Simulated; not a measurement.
# Relaxation of Nb2CdSe2O6

The start is Nb2CdSe2O6, a cell made from a known one by substitution. Where does it settle when we relax cell and atoms, and what is it like there?

Method: DFT, PBE, with U_eff = 3.95 eV on Nb d, collinear spin, plane waves, PAW.

**1. The system as given**

Cell: a = 5.116 Å, b = 5.117 Å, c = 6.553 Å, α = 112.66°, β = 89.58°, γ = 119.71°. First neighbours, in Å of the first eight atoms: Nb1: 9 O at 2.56 to 2.90; Nb2: 9 O at 2.56 to 2.92; Cd3: 6 O at 1.98 to 2.16; Se4: 3 O at 1.42 to 1.61; Se5: 3 O at 1.48 to 1.57; O6: 1 Se at 1.42; O7: 1 Se at 1.43, 1 Cd at 1.98; O8: 1 Se at 1.61, 1 Cd at 2.10.

The coordinates stand in the input below.

It starts from an earlier solution of the starting cell (checkpoint.read).

**2. Relaxing**

input.yaml

```yaml
crystal:
  lattice:
    - [5.115923, 0.01247, 0.027605]
    - [-2.547162, 4.437728, 0.018276]
    - [0.023403, -2.921575, 5.865458]
  atoms:
    - { symbol: Nb, position: [0.829109, 0.589855, 0.390244], spin: 1.0 }
    - { symbol: Nb, position: [0.165114, 0.3581, 0.580589], spin: 1.0 }
    - { symbol: Cd, position: [0.986658, 0.997758, 0.01247] }
    - { symbol: Se, position: [0.657437, 0.253487, 0.863126] }
    - { symbol: Se, position: [0.354373, 0.740113, 0.116359] }
    - { symbol: O, position: [0.694227, 0.975896, 0.761633] }
    - { symbol: O, position: [0.728698, 0.514672, 0.7993] }
    - { symbol: O, position: [0.284757, 0.031985, 0.788123] }
    - { symbol: O, position: [0.293023, 0.031008, 0.231794] }
    - { symbol: O, position: [0.69405, 0.960818, 0.238027] }
    - { symbol: O, position: [0.259855, 0.516956, 0.230262] }
kpoints:
  mp_grid: { grid: [4, 5, 3], shift: [0.5, 0.5, 0.5] }
magnetization:
  spin_polarized: true
scf:
  occupations: { method: fermi_dirac, width: 0.0518 }
  lower_state_search: "off"
hamiltonian:
  pseudopotentials: { kind: paw }
  xc: pbe
  hubbard:
    sites: [{ species: Nb, l: d, u_eff: 3.95 }]
    projectors: all-electron-ortho-atomic
basis:
  ecutwfc: 420
  fft_grid_basis: typed
relax:
  max_steps: 80
  cell: { p_target: 0.0 }
  f_tol: 0.03
output:
  forces: true
  stress: true
  eigenvalues: true
  bader: false
  populations: true
  elf: true
  write_potential: true
  volumetric_format: npy
  dos:
    e_range: [-12, 8]
    de: 0.05
    projected: { site_lists: { Cd: [Cd], Nb: [Nb], O: [O], Se: [Se] } }
  write_density: true
checkpoint:
  read: saved_state
```

On the command line:

```bash
> dft run input.yaml --threads 2 --pin off --max-ram 4096MiB --backend cpu --events-out ev --progress --plain --runs-dir out
```

The program printed:

```text
[... 1 line left out ...]
Warning: RAYON_NUM_THREADS=2 ignored (pool sized by the plan → 2); use --threads N
Nb: projections on atomic orbitals take those of the free atom [Ar 3d10] 4s2 4p6 4d4 5s1, of charge +0.00 (hamiltonian.pseudopotentials.projection_atoms); the dataset's partial waves leave at most 4.9e-6 of an orbital's norm unspanned inside its sphere
Cd: projections on atomic orbitals take those of the free atom [Ar 3d10] 4s2 4p6 4d10 5s2, of charge +0.00 (hamiltonian.pseudopotentials.projection_atoms); the dataset's partial waves leave at most 1.3e-5 of an orbital's norm unspanned inside its sphere
Se: projections on atomic orbitals take those of the free atom [Ar] 3d10 4s2 4p4, of charge +0.00 (hamiltonian.pseudopotentials.projection_atoms); the dataset's partial waves leave at most 2.3e-6 of an orbital's norm unspanned inside its sphere
O: projections on atomic orbitals take those of the free atom [He] 2s2 2p4, of charge +0.00 (hamiltonian.pseudopotentials.projection_atoms); the dataset's partial waves leave at most 1.9e-8 of an orbital's norm unspanned inside its sphere
Engine: dft, aarch64-unknown-linux-gnu
Pseudopotentials: kind: paw
Pseudopotential: Nb, paw, valence charge 13, recommended cutoff 420 eV (normal), Nb.paw
Pseudopotential: Cd, paw, valence charge 20, recommended cutoff 420 eV (normal), Cd.paw
Pseudopotential: Se, paw, valence charge 16, recommended cutoff 420 eV (normal), Se.paw
Pseudopotential: O, paw, valence charge 6, recommended cutoff 420 eV (normal), O.paw
Functional definition: PBE
  parameter kappa = 0.804
  parameter beta = 0.06672455060314922
  exchange = pbe_x(kappa = kappa, mu = beta*pi^2/3)
  correlation = pbe_c(beta = beta)
Crystal: 11 atoms, lattice volume = 133.826 Å³
Basis set: ecut = 420 eV, 2615 PW (Γ), exchange–correlation on 72×72×90 points (8 copies of the dense FFT grid, shifted against one another)
Bands: 70, of which v1, the nominal top of the filled ones, is band 57 counted from 1 (56 counted from 0)
Symmetry: 1 space group operations
Space group: P1 (ITA 1), of the structure as read, at distance tolerance 5.1e-5 Å
Magnetic group: BNS 1.1 (UNI 1), of the structure as read, at distance tolerance 5.1e-5 Å
k-points: 30 of 60 (time reversal used)
Non-local potential: Nb, projectors of the file, l = 0: 3, l = 1: 2, l = 2: 2, l = 3: 1
Non-local potential: Cd, projectors of the file, l = 0: 3, l = 1: 2, l = 2: 2, l = 3: 1
Non-local potential: Se, projectors of the file, l = 0: 2, l = 1: 2, l = 2: 3, l = 3: 1
Non-local potential: O, projectors of the file, l = 0: 2, l = 1: 2, l = 2: 1
PAW form: soft (Blöchl's): semilocal exchange-correlation on the pseudo side does not see the compensation charge
PAW one-centre angular grid: Nb, 590 points (default); XC on 64 Gauss nodes
PAW one-centre angular grid: Cd, 590 points (default); XC on 64 Gauss nodes
PAW one-centre angular grid: Se, 590 points (default); XC on 64 Gauss nodes
PAW one-centre angular grid: O, 110 points (default); XC on 64 Gauss nodes
Initial density: read from a saved state, or passed on in memory by an earlier SCF of this step, an earlier step, the calling program or the single point that the run made first
Starting moments: Σ|m| = 2 μB on 2 of 11 sites; this step starts from the density that it was given
Initial wavefunctions: pseudopotential atomic-orbital guess
Functional: x = pbe(κ = 0.804, μ = 0.2195149727645171), c = pbe(β = 0.06672455060314922)
iter 1 solved again at ethr=4.65e-6 eV; its pass at ethr=3.10e-3 eV (dr2=5.30e-3 eV) is discarded
SCF iter   1: F=—  HF=-31673.145897 eV  |F-HF|=—  |Δ(HF+E_count)|=         —  Δρ=4.10e-3 (↑4.01e-3 ↓4.10e-3)  dr2=5.41e-3  dr2_m=3.62e-3  M=-0.000 μB ∫|m|=6.829 μB  β_m=1.00  ethr=4.65e-6  ⟨swp⟩=2.9  Hψ=25066  notcnv=0
preconditioner: auto → Resta (q_TF=auto, 2.656 Å⁻¹)  ε∞=4.7  [insulator: Δε(μ)=1.018 eV  Ē_g=13.917 eV  σ=0.052 eV  W_gap=1.00  n_scr=36 (ndim 8)  ℏωp=26.9 eV  f_vac=0.015  D(μ)=0.00/eV (n_scr^D=0)  ε∞_Penn≈4.7]
[... 31 lines left out ...]
relax step  30: F+E_penalty+E_count = -31697.48217676 eV  Δ(F+E_penalty+E_count) = -1.554e-2 eV  max|allowed force component| = 1.985e-1 eV/Å  Δτ_max = 0.1177 Å  P = -0.147 GPa  Ω = 175.665 Å³  energy of the carried Pulay correction = -1.287e-1 eV  (9 SCF iters, dr2 threshold 1.10e-6 eV, accepted)
relax step  35: F+E_penalty+E_count = -31697.50033095 eV  Δ(F+E_penalty+E_count) = -7.459e-4 eV  max|allowed force component| = 4.109e-2 eV/Å  Δτ_max = 0.0114 Å  P = -0.010 GPa  Ω = 176.303 Å³  energy of the carried Pulay correction = -1.304e-1 eV  (12 SCF iters, accepted)
relax step  40: F+E_penalty+E_count = -31698.26314764 eV  Δ(F+E_penalty+E_count) = -4.770e-2 eV  max|allowed force component| = 3.690e-1 eV/Å  Δτ_max = 0.0712 Å  P = -0.436 GPa  Ω = 190.014 Å³  energy of the carried Pulay correction = -4.844e-2 eV  (9 SCF iters, dr2 threshold 1.10e-6 eV, accepted)
relax step  45: F+E_penalty+E_count = -31698.28432844 eV  Δ(F+E_penalty+E_count) = +5.189e-5 eV  max|allowed force component| = 3.706e-2 eV/Å  Δτ_max = 0.0160 Å  P = -0.026 GPa  Ω = 192.994 Å³  energy of the carried Pulay correction = -6.264e-2 eV  (7 SCF iters, dr2 threshold 3.32e-7 eV, accepted)
relax step  50: F+E_penalty+E_count = -31698.36923860 eV  Δ(F+E_penalty+E_count) = +1.100e-3 eV  max|allowed force component| = 4.280e-2 eV/Å  Δτ_max = 0.0200 Å  P = +0.027 GPa  Ω = 195.251 Å³  energy of the carried Pulay correction = -5.458e-3 eV  (9 SCF iters, dr2 threshold 1.07e-7 eV, accepted)
[... 5 lines left out ...]
spin=Collinear: Resta preconditioning applied to the charge; magnetization (m = ρ↑ − ρ↓) channel mixes plain (no charge-response kernel on spin).
[... 3 lines left out ...]
Step cancelled. What follows is not a result of the run: it is the report of the last solve that finished, which converged after 9 SCF iterations.
Magnetization: 0.0000 μB (57.0000 up, 57.0000 down)
Absolute magnetization: 0.0000 μB (∫|ρ↑−ρ↓|, with the PAW one-centre terms)
Spin contamination: 0.0000 ħ² per cell (⟨S²⟩ above its minimum at these occupations)
Per-site moments (μB) at R_I (Å): [(-1.2247813784088396e-6, 0.7880846472773141), (-1.2279081812368356e-6, 0.7896391934921984), (2.6394823993949927e-9, 1.0194631161960974), (-5.355521099666354e-8, 0.7569048078655136), (6.837418815369597e-9, 0.9699680785369014), (4.274820026107793e-7, 0.7569048078655136), (1.0966447784279033e-6, 0.8216930177326287), (1.352055937547742e-6, 0.7896391934921984), (1.4336314752176138e-6, 0.7954655155073933), (1.1694731452212495e-6, 0.8168092100082988), (1.2607411463380263e-6, 0.7880846472773141)]
Free energy (F): -31698.369239 eV
Harris-Foulkes:  -31698.369239 eV  (|F-HF|=5.88e-9)
Internal energy: -31698.369239 eV  (E = F + TS)
E sigma→0 (E₀):  -31698.369239 eV
Fermi energy:    7.864666 eV
--- Per-component energies (eV) ---
  E_band       = -1838.663991
  E_kinetic    = 2572.684516
  E_local      = -14412.761668  (includes V_loc(G=0)·N_el)
  E_nonlocal   = -639.197901
  E_hartree    = 6285.517055
  E_xc         = -1176.185995
  E_vxc        = -1404.436209  (∫ρ·V_xc dr)
  E_hubbard    = 8.108775  (on-site DFT+U / exact-exchange correction)
  E_vhub       = 4.635923  (the Hubbard potential's part of the band-sum identity)
  E_paw        = -14998.836341  (= ΣΔE_a)
  E_vpaw       = -530.637953  (= ΣTr[D̂ρ^β])
  E_aug_tail   = 0.013445  (compensation charges beyond the density's cutoff)
  E_ewald      = -9337.711124
  E_smearing   = -0.000000  (= −TS)
  E_closure    = 0.000000  (closes the sum)
  Σ components = -31698.369239   (vs F -31698.369239, Δ=0.00e0)
--- Forces (eV/Å), atoms counted from 1 ---
  atom   1  Nb     0.01034869    -0.02697130    -0.00123346
  atom   2  Nb    -0.00949502     0.04280238    -0.00072208
  atom   3  Cd    -0.00828216    -0.00825949    -0.02462182
  atom   4  Se     0.00588040     0.01080466    -0.00021645
  atom   5  Se    -0.00282998    -0.00071105     0.00709493
  atom   6  O      0.03116891     0.00087518     0.00169620
  atom   7  O     -0.02726417     0.02165705     0.03535170
  atom   8  O      0.00642489    -0.04274491     0.01692679
  atom   9  O      0.02279233     0.01456659     0.00481642
  atom  10  O      0.00429962    -0.03416403    -0.01582455
  atom  11  O     -0.03303469     0.02215921    -0.02323382
  max |Σ_I F_I| component: 3.39e-5 eV/Å
--- Stress (GPa, compression-positive) ---
       -0.472748       0.031881      -0.010566
        0.031881      -0.338287       0.023449
       -0.010565       0.023449      -0.361223
  P = ⅓ Tr σ = -0.3908 GPa (-3.908 kbar)
--- Band table (eV; the first three rows and the last of 60) ---
[... 4 lines left out ...]
End of that report.
Error: SIGTERM received: cancelled by the caller after 4 completed SCF iterations
```

Run time: 77 min. Hardware: 2 threads of Arm Neoverse V1, shared host.

The steps of the relaxation, one in 2:

| step | energy from step 1 (eV/cell) | largest force component (eV/Å) | pressure (GPa) | volume (Å³) |
| --- | --- | --- | --- | --- |
| 1 | 0.0000 | 17.7559 | 74.77 | 133.83 |
| 3 | -11.5142 | 2.8013 | 8.69 | 162.94 |
| 5 | -12.7666 | 0.9059 | -1.61 | 169.37 |
| 7 | -13.3870 | 0.6960 | -1.07 | 165.57 |
| 9 | -14.1284 | 1.0045 | 1.21 | 157.58 |
| 11 | -15.3820 | 0.8392 | -1.09 | 158.03 |
| 13x | -15.5349 | 1.9201 | -0.56 | 163.38 |
| 15 | -16.0430 | 0.9208 | 0.54 | 160.36 |
| 17 | -17.3150 | 2.2849 | 2.65 | 152.89 |
| 19 | -19.4868 | 2.0938 | 4.22 | 152.99 |
| 21 | -22.1342 | 1.9144 | 2.19 | 165.30 |
| 23 | -23.2264 | 0.9913 | 0.14 | 174.77 |
| 25 | -23.7398 | 0.5087 | 0.05 | 177.84 |
| 27 | -24.0338 | 0.4146 | 0.13 | 176.10 |
| 29 | -24.1915 | 0.2143 | -0.62 | 176.06 |
| 31 | -24.2195 | 0.1182 | 0.14 | 175.83 |
| 33 | -24.2245 | 0.0634 | 0.03 | 176.13 |
| 35 | -24.2252 | 0.0411 | -0.01 | 176.30 |
| 37 | -24.2254 | 0.0136 | 0.01 | 176.27 |
| 39 | -24.9403 | 0.5144 | -0.80 | 187.79 |
| 41 | -25.0009 | 0.3435 | 0.11 | 191.20 |
| 43 | -25.0084 | 0.1067 | 0.06 | 192.75 |
| 45 | -25.0092 | 0.0371 | -0.03 | 192.99 |
| 47 | -25.0100 | 0.0147 | 0.00 | 192.96 |
| 49 | -25.0952 | 0.0363 | 0.05 | 194.07 |
| 50 | -25.0941 | 0.0428 | 0.03 | 195.25 |

Step 1 is the start. Steps 38, 48 repeat the geometry before on a plane-wave basis chosen anew for that cell, so the energy can jump there without any move; the table keeps such jumps. 2 steps were tried and not accepted (marked x). Time ran out after 50 steps; the run had not converged.

| input's cell | before | last step | change |
| --- | --- | --- | --- |
| a (Å) | 5.116 | 5.691 | +11.2 % |
| b (Å) | 5.117 | 5.442 | +6.4 % |
| c (Å) | 6.553 | 7.808 | +19.2 % |
| α (°) | 112.66 | 109.64 | -3.02° |
| β (°) | 89.58 | 87.45 | -2.14° |
| γ (°) | 119.71 | 119.86 | +0.15° |
| volume (Å³/atom) | 12.17 | 17.75 | +45.9 % |

Largest move: O8, 1.96 Å, apart from the change of the cell.

**3. Summary of results**

| quantity | value |
| --- | --- |
| outcome | timeout |
| moves | 45 |
| energy gained | 2219.2 meV/atom |
| largest move | 1.96 Å (O8) |
| largest force component at the last step | 0.043 eV/Å |

**Reading.** Since the walk did not reach its thresholds, the last geometry is only a point on the way.
